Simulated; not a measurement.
# LiCuS2 (NaFeO2 type): one cell under locks on the spin, part 2 of 3

Task: run LiCuS2 (NaFeO2 type) at one cell with the spin set up in several ways. Cell and atoms stay fixed. The start comes from a prototype table, not from a measured structure.

DFT LDA+U (U = 5 eV, J = 0.5 eV on Cu d), plane waves, PAW.

### 3 Ferromagnetic start, free, natural orbitals of the symmetric run filled by rank

Contents of input.yaml:

```yaml
crystal:
  lattice:
    - [1.73676597, 1.0027223, 6.30512322]
    - [-1.73676597, 1.0027223, 6.30512322]
    - [0.0, -2.0054446, 6.30512322]
  atoms:
    - { symbol: Li, position: [0.5, 0.5, 0.5] }
    - { symbol: Cu, position: [0.0, 0.0, 0.0], spin: 2.0 }
    - { symbol: S, position: [0.2667, 0.2667, 0.2667] }
    - { symbol: S, position: [0.7333, 0.7333, 0.7333] }
basis:
  ecutwfc: 420
  ecutrho_ratio: 4
kpoints:
  mp_grid: { grid: [6, 6, 6] }
hamiltonian:
  xc: lda
  hubbard:
    sites:
      - { site: 1, l: d, u: 5.0, j: 0.5, starting_ns: [{ spin: up, occupation_matrix: s1up }, { spin: down, occupation_matrix: s1down }] }
    occupation_matrices:
      s1up:
        matrix:
          - [0.97, 0.0, 0.0, 0.0, 0.0]
          - [0.0, 0.97, 0.0, 0.0, 0.0]
          - [0.0, 0.0, 0.97, 0.0, 0.0]
          - [0.0, 0.0, 0.0, 0.97, 0.0]
          - [0.0, 0.0, 0.0, 0.0, 0.97]
      s1down:
        matrix:
          - [0.97, 0.0, 0.0, 0.0, 0.0]
          - [0.0, 0.34712, 0.0, 0.0, 0.45139]
          - [0.0, 0.0, 0.34838, 0.45181, 0.0]
          - [0.0, 0.0, 0.45181, 0.64162, 0.0]
          - [0.0, 0.45139, 0.0, 0.0, 0.64288]
    ns_hold: { iters: 10 }
scf:
  occupations: { method: gaussian, width: 0.05 }
  lower_state_search: "off"
  max_iter: 150
output:
  forces: true
  stress: true
  eigenvalues: true
  populations: true
  hubbard: { sites: [{ site: 1, l: d }] }
  write_density: true
  write_potential: true
  elf: true
  volumetric_format: npy
magnetization:
  spin_polarized: true
```

The typed matrices put 0.97 on the chosen orbitals and 0.02 on the others, and are held for 10 cycles.

On the command line:

```sh
$ dft run input.yaml --threads 2 --pin off --max-ram 3072MiB --backend cpu --events-out ev --progress --plain --runs-dir out
```

What it wrote:

```text
Warning: crystal.symmetry: narrowed to the stabiliser of the occupation matrices — unitary ops 12 → 4; lowered by the specified shell (site 1, l: d); largest admitted image defect 8.9e-16, smallest excluded 9.5e-4 — at a rounding scale rather than a splitting's, so precision (not physics) most likely lowered the group: (i) a fixed point transcribed at too few decimals — re-emit the block at full precision (to 7 decimals or more, rounded to nearest) from a symmetrised source (a converged report's `n_mat` / `n_mat_spinor`) (of a frozen-density pass: in the run whose state it reads); (ii) an ideal-frame block (an integer orbital projector, an idealised texture) on a cell whose axes stand turned off the Cartesian frame, by the skew part of `crystal.lattice` components quoted to fewer than ~8 significant digits (a pasted vc-relax cell, a converted CIF) or by a rigid turn of the whole cell — no re-emission of the block helps: idealise the lattice (type its vectors, and each `position_ang` with them, on the ideal axes at full precision, or, with the positions in fractional coordinates, give it by lengths and angles where the standard orientation, in which the cell is then laid, is the block's frame; more digits alone cure only the first) (of a frozen-density pass: in the run whose state it reads); (iii) or the lowering is deliberate and this small, and then it is physics — the group the occupation matrices admit
Warning: RAYON_NUM_THREADS=2 ignored (pool sized by the plan → 2); use --threads N
basis.fft_grid_basis auto: the FFT boxes are laid along the combinations [[1, -1, 0], [0, 1, 0], [0, -1, 1]] of the cell's own vectors, 3.474, 6.616 and 3.474 Å long. The dense box has 24×45×24 points. Along the cell's own vectors, as sized, it would have 45×45×45, 3.52 times as many. Of the 12 symmetry operations that the crystal satisfies within crystal.symmetry.tolerance (time reversal apart; of a slab, those that keep its plane) the dense box along the cell's own vectors carries 12, and the one as laid loses 8 of those. basis.fft_grid_basis: typed keeps the cell's own vectors: state it where this run's energies or levels are differenced outside the engine with another run's, or held beside a run that keeps those vectors. Those combinations have planes normal to reciprocal vector 3, as the cell's own vectors have. Each planar average written beside output.write_density, output.write_potential has a row for each plane of the box: 24. The volumetric files lie along those combinations, not along the cell's own vectors: a cube or XSF file states them, and fields.json those of NumPy files.
Li: projections on atomic orbitals take those of the free atom 1s2 2s1, of charge +0.00 (hamiltonian.pseudopotentials.projection_atoms); the dataset's partial waves leave at most 8.9e-11 of an orbital's norm unspanned inside its sphere
Cu: projections on atomic orbitals take those of the free atom [Ne] 3s2 3p6 3d10 4s1, of charge +0.00 (hamiltonian.pseudopotentials.projection_atoms); the dataset's partial waves leave at most 2.0e-6 of an orbital's norm unspanned inside its sphere
S: projections on atomic orbitals take those of the free atom [Ne] 3s2 3p4, of charge +0.00 (hamiltonian.pseudopotentials.projection_atoms); the dataset's partial waves leave at most 1.6e-7 of an orbital's norm unspanned inside its sphere
Engine: dft, x86_64-unknown-linux-gnu
Pseudopotentials: kind: paw
Pseudopotential: Li, paw, valence charge 3, recommended cutoff 420 eV (normal), Li.paw
Pseudopotential: Cu, paw, valence charge 19, recommended cutoff 420 eV (normal), Cu.paw
Pseudopotential: S, paw, valence charge 6, recommended cutoff 420 eV (normal), S.paw
Functional definition: SPW92
  exchange = slater_x
  correlation = pw_c
Crystal: 4 atoms, lattice volume = 65.882 Å³
Basis set: ecut = 420 eV, 1275 PW (Γ), FFT grids on a1−a2, a2, −a2+a3
Bands: 22, of which v1, the nominal top of the filled ones, is band 17 counted from 1 (16 counted from 0)
Symmetry: 4 space group operations
k-points: 68 of 216
Non-local potential: Li, projectors of the file, l = 0: 3, l = 1: 2, l = 2: 1
Non-local potential: Cu, projectors of the file, l = 0: 3, l = 1: 2, l = 2: 3, l = 3: 1
Non-local potential: S, projectors of the file, l = 0: 2, l = 1: 2, l = 2: 2
PAW form: soft (Blöchl's): semilocal exchange-correlation on the pseudo side does not see the compensation charge
PAW frozen core: Cu, regenerated for the run's functional, and the local potential with it (the file was generated under x = pbe(κ = 0.804, μ = 0.2195149727645171), c = pbe(β = 0.06672455060314922))
PAW frozen core: S, regenerated for the run's functional, and the local potential with it (the file was generated under x = pbe(κ = 0.804, μ = 0.2195149727645171), c = pbe(β = 0.06672455060314922))
PAW one-centre angular grid: Li, 110 points (default); XC on 64 Gauss nodes
PAW one-centre angular grid: Cu, 590 points (default); XC on 64 Gauss nodes
PAW one-centre angular grid: S, 110 points (default); XC on 64 Gauss nodes
Initial density: superposition of atomic densities (chi_scale 0.1, normalization cell, long waves kept (reshape's long-wave potential 0.03 eV rms))
Starting moments: Σ|m| = 2 μB on 1 of 4 sites
Initial wavefunctions: pseudopotential atomic-orbital guess
Functional: x = slater, c = lda
SCF iter   1: F=—  HF=-8495.907534 eV  |F-HF|=—  |Δ(HF+E_count)|=         —  Δρ=9.07e-2 (↑9.07e-2 ↓6.90e-2)  dr2=1.57e1  dr2_m=2.49e-1  M=2.000 μB ∫|m|=2.010 μB  β_m=0.30  ethr=3.10e-3  ⟨swp⟩=5.1  Hψ=12696  notcnv=0
preconditioner: auto → none  [insulator: Δε(μ)=1.337 eV  Ē_g=9.947 eV  σ=0.050 eV  W_gap=1.00  n_scr=16 (ndim 8)  ℏωp=22.4 eV  f_vac=0.000  D(μ)=0.00/eV (n_scr^D=0)  ε∞_Penn≈6.1]
SCF iter   2: F=—  HF=-8497.990370 eV  |F-HF|=—  |Δ(HF+E_count)|=    2.08e0  Δρ=1.97e-1 (↑2.97e-2 ↓1.97e-1)  dr2=1.88e1  dr2_m=7.11e0  M=0.227 μB ∫|m|=0.251 μB  β_m=0.30  ethr=3.10e-3  ⟨swp⟩=3.8  Hψ=9083  notcnv=0  defer=124
preconditioner: auto → Kerker (q_TF=auto, 2.443 Å⁻¹)  [metal: Δε(μ)=0.021 eV  Ē_g=12.066 eV  σ=0.050 eV  W_gap=0.24  n_scr=16 (ndim 8)  ℏωp=22.4 eV  f_vac=0.000  D(μ)=1.44/eV (n_scr^D=2)]
spin=Collinear: Kerker preconditioning applied to the charge; magnetization (m = ρ↑ − ρ↓) channel mixes plain (no charge-response kernel on spin).
SCF iter   3: F=—  HF=-8494.401160 eV  |F-HF|=—  |Δ(HF+E_count)|=    3.59e0  Δρ=3.89e-2 (↑2.89e-2 ↓3.89e-2)  dr2=1.73e-1  dr2_m=6.54e-1  M=1.354 μB ∫|m|=1.365 μB  β_m=0.30  ethr=3.10e-3  ⟨swp⟩=3.1  Hψ=7525  notcnv=0  defer=111
SCF iter   4: F=—  HF=-8494.567941 eV  |F-HF|=—  |Δ(HF+E_count)|=   1.67e-1  Δρ=2.71e-2 (↑2.61e-2 ↓2.71e-2)  dr2=1.35e0  dr2_m=5.24e-2  M=1.912 μB ∫|m|=1.918 μB  β_m=1.00  ethr=5.09e-4  ⟨swp⟩=2.7  Hψ=6537  notcnv=0  defer=67
SCF iter   5: F=—  HF=-8494.588395 eV  |F-HF|=—  |Δ(HF+E_count)|=   2.05e-2  Δρ=4.45e-2 (↑1.36e-2 ↓4.45e-2)  dr2=7.56e-1  dr2_m=5.02e-1  M=1.496 μB ∫|m|=1.531 μB  β_m=0.30  ethr=5.09e-4  ⟨swp⟩=3.2  Hψ=5789  notcnv=0  defer=67
SCF iter   6: F=—  HF=-8494.533420 eV  |F-HF|=—  |Δ(HF+E_count)|=   5.50e-2  Δρ=1.02e-2 (↑1.02e-2 ↓2.29e-3)  dr2=7.12e-2  dr2_m=1.19e-2  M=1.823 μB ∫|m|=1.848 μB  β_m=1.00  ethr=5.09e-4  ⟨swp⟩=2.9  Hψ=6187  notcnv=0  defer=72
SCF iter   7: F=—  HF=-8494.537330 eV  |F-HF|=—  |Δ(HF+E_count)|=   3.91e-3  Δρ=5.13e-3 (↑5.13e-3 ↓3.32e-3)  dr2=4.48e-2  dr2_m=5.86e-4  M=1.836 μB ∫|m|=1.866 μB  β_m=0.30  ethr=2.10e-4  ⟨swp⟩=1.1  Hψ=2932  notcnv=0  defer=72
SCF iter   8: F=—  HF=-8494.535567 eV  |F-HF|=—  |Δ(HF+E_count)|=   1.76e-3  Δρ=4.29e-3 (↑4.29e-3 ↓9.85e-4)  dr2=9.38e-3  dr2_m=3.93e-3  M=1.797 μB ∫|m|=1.827 μB  β_m=0.30  ethr=1.32e-4  ⟨swp⟩=1.0  Hψ=2920  notcnv=0  defer=72
Mixer restart at iter 8: flushing history
spin-set hold released at iteration 8 (site moments contracting): the magnetisation degrees of freedom join the quasi-Newton model from the next iteration; the mixer history was flushed
SCF iter   9: F=—  HF=-8494.536413 eV  |F-HF|=—  |Δ(HF+E_count)|=   8.46e-4  Δρ=6.52e-3 (↑2.92e-3 ↓6.52e-3)  dr2=5.58e-3  dr2_m=1.33e-2  M=1.733 μB ∫|m|=1.765 μB  β_m=0.65  ethr=2.76e-5  ⟨swp⟩=2.0  Hψ=4008  notcnv=0  defer=72
[... 14 lines left out ...]
SCF iter  23: F=—  HF=-8497.236244 eV  |F-HF|=—  |Δ(HF+E_count)|=   5.77e-4  Δρ=4.33e-4 (↑4.33e-4 ↓2.90e-4)  dr2=4.18e-5  dr2_m=6.98e-5  M=0.091 μB ∫|m|=0.092 μB  β_m=0.96  ethr=8.33e-7  ⟨swp⟩=2.0  Hψ=4509  notcnv=0  defer=107
SCF iter  24: F=—  HF=-8497.236422 eV  |F-HF|=—  |Δ(HF+E_count)|=   1.79e-4  Δρ=2.02e-4 (↑2.02e-4 ↓1.30e-4)  dr2=8.24e-6  dr2_m=1.49e-5  M=0.045 μB ∫|m|=0.046 μB  β_m=0.98  ethr=1.23e-7  ⟨swp⟩=2.0  Hψ=4515  notcnv=0  defer=107
SCF iter  25: F=—  HF=-8497.236472 eV  |F-HF|=—  |Δ(HF+E_count)|=   4.96e-5  Δρ=6.04e-5 (↑6.04e-5 ↓6.04e-5)  dr2=2.53e-6  dr2_m=1.63e-6  M=0.014 μB ∫|m|=0.014 μB  β_m=0.99  ethr=2.42e-8  ⟨swp⟩=2.6  Hψ=5301  notcnv=0  defer=107
SCF iter  26: F=—  HF=-8497.236477 eV  |F-HF|=—  |Δ(HF+E_count)|=   4.99e-6  Δρ=2.48e-5 (↑2.48e-5 ↓1.39e-5)  dr2=1.07e-6  dr2_m=7.36e-8  M=0.003 μB ∫|m|=0.003 μB  β_m=0.99  ethr=7.44e-9  ⟨swp⟩=2.0  Hψ=5135  notcnv=0  defer=107
SCF iter  27: F=—  HF=-8497.236477 eV  |F-HF|=—  |Δ(HF+E_count)|=   4.28e-8  Δρ=7.50e-6 (↑5.49e-6 ↓7.50e-6)  dr2=2.73e-7  dr2_m=2.09e-9  M=0.000 μB ∫|m|=0.000 μB  β_m=1.00  ethr=3.15e-9  ⟨swp⟩=2.2  Hψ=4376  notcnv=0  defer=107
iter 28 did not close the SCF: its close was put off for a magnetic moment that had not settled (scf_convergence_deferred on its scf_iter line)
SCF iter  28: F=-8497.236477 eV  HF=-8497.236477 eV  |F-HF|=8.22e-8  |Δ(HF+E_count)|=   4.12e-8  Δρ=5.02e-6 (↑4.87e-6 ↓5.02e-6)  dr2=7.35e-8  dr2_m=6.89e-10  M=-0.000 μB ∫|m|=0.000 μB  β_m=0.91  ethr=2.94e-10  ⟨swp⟩=8.8  Hψ=19047  notcnv=0
iter 29 did not close the SCF: its close was put off for a magnetic moment that had not settled (scf_convergence_deferred on its scf_iter line)
SCF iter  29: F=-8497.236477 eV  HF=-8497.236477 eV  |F-HF|=8.95e-10  |Δ(HF+E_count)|=   1.06e-8  Δρ=7.07e-7 (↑7.07e-7 ↓6.91e-7)  dr2=1.74e-9  dr2_m=1.08e-10  M=0.000 μB ∫|m|=0.000 μB  β_m=0.96  ethr=2.16e-10  ⟨swp⟩=5.4  Hψ=16083  notcnv=0
SCF iter  30: F=-8497.236477 eV  HF=-8497.236477 eV  |F-HF|=1.98e-9  |Δ(HF+E_count)|=  3.67e-10  Δρ=9.37e-7 (↑8.56e-7 ↓9.37e-7)  dr2=1.88e-9  dr2_m=4.61e-12  M=0.000 μB ∫|m|=0.000 μB  ethr=5.13e-12  ⟨swp⟩=4.0  Hψ=14506  notcnv=0
WARN: the starting moments were not kept: the SCF closed with an absolute magnetisation of 2.2e-5 μB, where they sum to 2 μB in size (1 site). That is at most 0.1 of that sum. Measured as dr2_m measures the in/out step, that magnetisation stands 8.3e-11 eV from none, at or under the dr2_threshold of 1.0e-7 eV: it is no larger than a step whose dr2_m would equal this threshold. The system may hold no moment; this SCF shows only that its start led to no more than that. To try another start: raise the starting moments (crystal.atoms[].spin, magnetization.per_species, magnetization.initial_magnetization, or on a non-collinear deck that types none of these the spinor_matrix: blocks that start its atoms; where the total moment is fixed, keep their sum and leave initial_magnetization as it is; typed ones take the place of any that the run laid by itself, positive ones on a crystal's lanthanoids without a Hubbard term where scf.initial_density.shell_occupations: [] is typed) or, if the notice of its spin-set hold's release reads "site moments contracting" or "site moments show no strong build", lengthen the hold (scf.mixing.spin_hold: { on: { confirm: 4 } }). Each may lead to a state that holds a moment. A second SCF, from the converged charge density, with the starting moments and any scf.initial_density.shell_occupations laid on it anew, would have followed, and was not run: the deck does not ask for one (magnetization.retry_lost_moments is false, the default). To let it run, set magnetization.retry_lost_moments: true and run the deck again, where that key's refused combinations let it; where memory then withholds it, that run's warning says so.
WARN: hamiltonian.hubbard: on 1 of 2 specified blocks the occupation matrix of this SCF's result fails the test of the specified filling. At site 1 ↓ (sites count from 0 in the list of atoms of the cell that this SCF solves) the least filled combination of the orbitals specified full has occupation 0.994, and the fullest combination of the orbitals specified empty has occupation 0.917; the filling counts as kept where the first is at least 0.75 and exceeds the second by more than 0.25. The state of this SCF's result may not hold the specified filling, though these bounds can also misjudge a state that does. This warning does not say which state is lower in energy, or whether the specified filling is a self-consistent state at all; see hamiltonian.hubbard.sites[].starting_ns, Limitations, and scf.initial_density.shell_occupations in the input reference
SCF 1 converged in 30 iterations: F = -8497.236477 eV  dr2 = 1.88e-9
SCF converged after 30 iterations
Magnetization: 0.0000 μB (17.0000 up, 17.0000 down)
Absolute magnetization: 0.0000 μB (∫|ρ↑−ρ↓|, with the PAW one-centre terms)
Spin contamination: 0.0000 ħ² per cell (⟨S²⟩ above its minimum at these occupations)
Per-site moments (μB) at R_I (Å): [(4.6461855247530367e-7, 1.1373415568261827), (3.4118342846403577e-6, 0.9770592946524783), (6.1762632733281665e-6, 0.9770592946524783), (6.176263273400348e-6, 0.9770592946524783)]
Free energy (F): -8497.236477 eV
Harris-Foulkes:  -8497.236477 eV  (|F-HF|=1.98e-9)
Internal energy: -8497.230980 eV  (E = F + TS)
E sigma→0 (E₀):  -8497.233729 eV
Entropy (-TS):   -0.005497 eV (-1.374 meV/atom)
Fermi energy:    6.274293 eV
--- Per-component energies (eV) ---
  E_band       = -624.269587
  E_kinetic    = 533.565712
  E_local      = -7158.555315  (includes V_loc(G=0)·N_el)
  E_nonlocal   = 423.924081
  E_hartree    = 3189.232159
  E_xc         = -290.813483
  E_vxc        = -303.030388  (∫ρ·V_xc dr)
  E_hubbard    = 0.757632  (on-site DFT+U / exact-exchange correction)
  E_vhub       = -20.165274  (the Hubbard potential's part of the band-sum identity)
  E_paw        = -2751.454606  (= ΣΔE_a)
  E_vpaw       = -478.477564  (= ΣTr[D̂ρ^β])
  E_aug_tail   = 0.000242  (compensation charges beyond the density's cutoff)
  E_ewald      = -2444.643457
  E_core_change = 0.756055  (= ΣΔE_core)
  E_smearing   = -0.005497  (= −TS)
  E_closure    = -0.000000  (closes the sum)
  Σ components = -8497.236477   (vs F -8497.236477, Δ=0.00e0)
--- DFT+U+J on-site energies (Liechtenstein; fll double counting; per corrected site; eV) ---
  site 1 (l=d): U=5.0000  J=0.5000  Tr N=9.6358  E_int=199.591729  E_dc=198.834097  E_U=0.757632
--- Specified on-site occupations, and those of the state reported ---
  electrons in the specified blocks: 7.8000 specified, 9.6358 found
  site 1 (l=d) ↓: largest change of an orbital's occupation 0.8974; electrons 2.9500 specified, 4.8179 found; spectral distance 1.2698
  site 1 (l=d) ↑: largest change of an orbital's occupation 0.0526; electrons 4.8500 specified, 4.8179 found; spectral distance 0.0855
--- Forces (eV/Å), atoms counted from 1 ---
  atom   1  Li     0.00000000     0.00000000     0.00000000
  atom   2  Cu     0.00000000     0.00000000     0.00000000
  atom   3  S      0.00000000     0.00000010    -0.38669438
  atom   4  S      0.00000000    -0.00000010     0.38669438
  max |Σ_I F_I| component: 1.11e-16 eV/Å
--- Stress (GPa, compression-positive) ---
       -4.899613       0.000000       0.000000
        0.000000      -4.899610      -0.000003
        0.000000      -0.000003      -6.183545
  P = ⅓ Tr σ = -5.3276 GPa (-53.276 kbar)
--- Band table (eV; the first three rows and the last of 136) ---
  k-point 0 ↑: bands = ["-104.5847", "-62.4186", "-62.4186", "-62.3976", "-38.2760", "-7.4018", "-5.7070", "0.5612", "1.3792", "1.3792", "2.1783", "2.1783", "3.1343", "5.6664", "6.2922", "6.2922", "7.2420", "7.2420", "10.5264", "11.7553", "13.7819", "13.7819"]
  k-point 1 ↑: bands = ["-104.5847", "-62.4190", "-62.4187", "-62.3975", "-38.2752", "-7.1032", "-5.6079", "0.8338", "1.2601", "1.4935", "2.0800", "2.1236", "3.0787", "4.8937", "5.8376", "5.8645", "6.0592", "7.0996", "11.3357", "12.2883", "13.7195", "14.6429"]
  k-point 2 ↑: bands = ["-104.5847", "-62.4198", "-62.4189", "-62.3974", "-38.2737", "-6.3430", "-5.4393", "0.8416", "1.5444", "1.6350", "1.6843", "2.1889", "2.9007", "3.3840", "4.4603", "4.9340", "6.0644", "6.9156", "10.9381", "12.2664", "13.0789", "13.4441"]
  k-point 67 ↓: bands = ["-104.5847", "-62.4185", "-62.4185", "-62.3976", "-38.2760", "-7.3335", "-5.8523", "0.9556", "1.3810", "1.3810", "2.1790", "2.1790", "3.6617", "4.2061", "6.2547", "6.2547", "7.2629", "7.2629", "12.0331", "12.2320", "12.6714", "14.3627"]
Occupation matrices written to <dir>
--- Löwdin populations: 4 sites ---
  site symbol       q [e]    m [muB]
     0     Li      2.4013    -0.0000
     1     Cu     18.2707     0.0000
     2      S      6.5369     0.0000
     3      S      6.5369     0.0000
  spilling = 0.007476 (of n_electrons = 34.000000)
--- Occupation matrices: 1 shell (run DFT+U table (all-electron-ortho-atomic); ε = 5.47e-3) ---
  Cu1 d_3D: site group D3d (-3m)
  Cu1 d_3D up     Tr n = 4.8179  λ = 0.917 0.917 0.994 0.994 0.994  [2× xz 0.33 (Eg 1.00) Eg(1.00) | 3× z2 0.33 (T2g 1.00) Eg(0.67)]
  Cu1 d_3D dn     Tr n = 4.8179  λ = 0.917 0.917 0.994 0.994 0.994  [2× xz 0.33 (Eg 1.00) Eg(1.00) | 3× z2 0.33 (T2g 1.00) Eg(0.67)]
  specified occupation → Cu1 d_3D up: matrix, ‖Δ‖_F = 0.0855, Tr Δ = +0.0321, displaced = 0.0892, d_λ = 0.0855; orbital distance = 0.0000
  specified occupation → Cu1 d_3D dn: matrix, ‖Δ‖_F = 1.2698, Tr Δ = -1.8679, displaced = 0.9339, d_λ = 1.2698; orbital distance = 0.0023
  Tr n, λ and their labels are of the run-group-symmetrised matrices; stabiliser: 24 of 24 elements of G0×{1,Θ} (closed), max defect 2.7e-6 at τ = 1.2e-3
```

It took 6.1 s on 2 threads of AMD EPYC 9R45 (Zen 5), shared host; peak memory 0.56 GiB.

Result: no gap, pressure -5.3 GPa, no moment over 0.05 μB in any sphere, largest force component 0.39 eV/Å, 4 symmetry operations imposed. The program reports that the typed filling wasn't kept.

How the shells are filled (orbitals counted by the eigenvalues of the occupation matrices):

```tsv
shell	channel	electrons	over 0.8	0.2 to 0.8	under 0.2
Cu 3d (atom 2)	up	4.82	5	0	0
Cu 3d (atom 2)	down	4.82	5	0	0
```

The maps below are laid out on this run's own conventional cell (a, b, c = 3.474, 3.474, 18.915 Å).

Density in a lattice plane of the grid's cell (edges 3.47 and 18.92 Å, at 0.000 of the third edge), which holds Li and Cu and S.

Values in e/Å³, 12 rows by 6 columns:
```
 0.08  0.11  0.26  0.40  0.26  0.11
 0.05  0.04  0.04  0.04  0.04  0.04
 0.72  1.04  0.26  0.09  0.26  1.04
 0.22  0.19  0.23  0.37  0.25  0.19
 0.05  0.09  0.26  0.42  0.26  0.09
 9.37  0.41  0.04  0.04  0.04  0.41
 0.05  0.09  0.26  0.42  0.26  0.09
 0.22  0.19  0.25  0.37  0.23  0.19
 0.72  1.04  0.26  0.09  0.26  1.04
 0.05  0.04  0.04  0.04  0.04  0.04
 0.08  0.11  0.26  0.40  0.26  0.11
70.00  4.72  0.23  0.17  0.23  4.72
```
Columns run along the first of these edges and rows up along the second, over one cell in 6 and 12 even steps from the bottom left corner. Atoms in the plane (fractional): Li at (0.00, 0.50), Cu at (0.00, 0.00), S at (0.00, 0.27), S at (0.00, 0.73).

ELF in the same plane.

Values, 12 rows by 6 columns:
```
0.09 0.19 0.64 0.78 0.65 0.19
0.20 0.13 0.04 0.02 0.03 0.13
0.28 0.81 0.64 0.11 0.64 0.81
0.40 0.26 0.15 0.15 0.15 0.26
0.06 0.19 0.65 0.78 0.65 0.20
1.00 0.40 0.03 0.08 0.03 0.40
0.06 0.20 0.65 0.78 0.65 0.19
0.40 0.26 0.15 0.15 0.15 0.26
0.28 0.81 0.64 0.11 0.64 0.81
0.20 0.13 0.03 0.02 0.04 0.13
0.09 0.19 0.65 0.78 0.64 0.19
0.93 0.28 0.14 0.13 0.14 0.28
```
Columns run along the first of these edges and rows up along the second, over one cell in 6 and 12 even steps from the bottom left corner. Atoms in the plane (fractional): Li at (0.00, 0.50), Cu at (0.00, 0.00), S at (0.00, 0.27), S at (0.00, 0.73).

Both are smooth fields of the valence electrons: close to the nuclei they are not physical.

Outside the cores ELF peaks at 0.89 beside S, off the lines to its neighbours, 0.9 Å from S; 0.87 on the S–Cu line, 0.8 Å from S; 0.87 in the shell around S, 0.7 Å from S.

(Continued in part 3 of 3.)
